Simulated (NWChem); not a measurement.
# C$_{6}$H$_{5}$O, doublet; SMILES Oc1cc[c]cc1

```xyz
12

O     -0.0809    -2.2458     0.0000
C     -0.0143    -0.8840     0.0000
C     -1.2345    -0.1744     0.0000
C     -1.2306     1.2335     0.0000
C      0.0021     1.8673     0.0000
C      1.2271     1.2245     0.0000
C      1.2122    -0.1866     0.0000
H      0.8282    -2.5982     0.0000
H     -2.1766    -0.7430     0.0000
H     -2.1817     1.7893     0.0000
H      2.1849     1.7686     0.0000
H      2.1623    -0.7482     0.0000
```
Atoms are numbered in this order, from 1.

All runs: NWChem. Spin-unrestricted. In the optimisation the excess spin sits in a' (Cs, its own frame). The geometry was optimised at PBE-D3(BJ)/def2-SVP, spin-unrestricted. Not confirmed as a minimum by frequencies. No stability test was run on the SCF state. Fermi-contact couplings, non-relativistic, static geometry.

For level PBE0/IGLO-II:

```
Property                 Result
-----------------------  ------
A(iso) 13C atom 5 (MHz)     418
```

Task: How do the values read with level TPSSh/IGLO-II instead?

Result: 
| Property | Value |
|---|---|
| A(iso) 13C atom 5 (MHz) | 405 |
